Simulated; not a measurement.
# Hf2Cu: the cost of one run

Program: an electronic-structure code. Level of theory: DFT PBE, scalar-relativistic, plane waves, PAW. These are calculated values, not measurements.

1 further run of the same task is left out (set aside as unsound or not needed).

**1. The system as given**

Symmetry: I4/mmm, No. 139, tetragonal system. The conventional cell has a = 3.181 Å, b = 3.181 Å, c = 11.187 Å, α = 90.00°, β = 90.00°, γ = 90.00°. Around Hf (site symmetry 4mm) lie 4 Cu at 2.85 Å and 8 Hf at 3.07 to 3.18 Å. Around Cu (site symmetry 4/mmm) lie 8 Hf at 2.85 Å and 4 Cu at 3.18 Å.

As a file:

```
Hf Cu
1.0
    -1.59066    1.59066    5.59362
     1.59066   -1.59066    5.59362
     1.59066    1.59066   -5.59362
Hf Cu
2 1
Direct
  0.34359 0.34359 0.00000
  0.65641 0.65641 0.00000
  0.00000 0.00000 0.00000
```

It is the result of an earlier relaxation at this level (volume 18.87 Å³/atom; gap on the mesh: none (metal)).

**2. Plan of the line**

The energy is mapped over the lattice constants a and c of the conventional cell.

First coordinate, lattice constant a (and b): 5 values from 2.959 to 3.404 Å. Second coordinate, lattice constant c: 5 values from 9.84 to 12.53 Å.

Nothing else is relaxed (fractional coordinates fixed). Energies count from the relaxed crystal. Points are written as (first, second).

**3. The run at (2.959 Å, 9.84 Å)**

input.yaml

```yaml
crystal:
  lattice:
    - [-1.4793, 1.4793, 4.9224]
    - [1.4793, -1.4793, 4.9224]
    - [1.4793, 1.4793, -4.9224]
  atoms:
    - { symbol: Hf, position: [0.3435891437, 0.3435891437, 0.0] }
    - { symbol: Hf, position: [0.6564108563, 0.6564108563, 0.0] }
    - { symbol: Cu, position: [0.0, 0.0, 0.0] }
basis:
  ecutwfc: 520.0
kpoints:
  mp_grid: { grid: [18, 18, 18] }
hamiltonian:
  xc: pbe
scf:
  occupations: { method: cold, width: 0.2 }
output:
  forces: true
  stress: true
  eigenvalues: true
```

Command:

```console
dft run input.yaml --threads 2 --pin off --max-ram 4096MiB --backend cpu --events-out ev --progress --plain --runs-dir out
```

What time and memory should one allow on 2 threads of Arm Neoverse V2, shared host?

About 25 s, with a peak of 0.98 GiB.
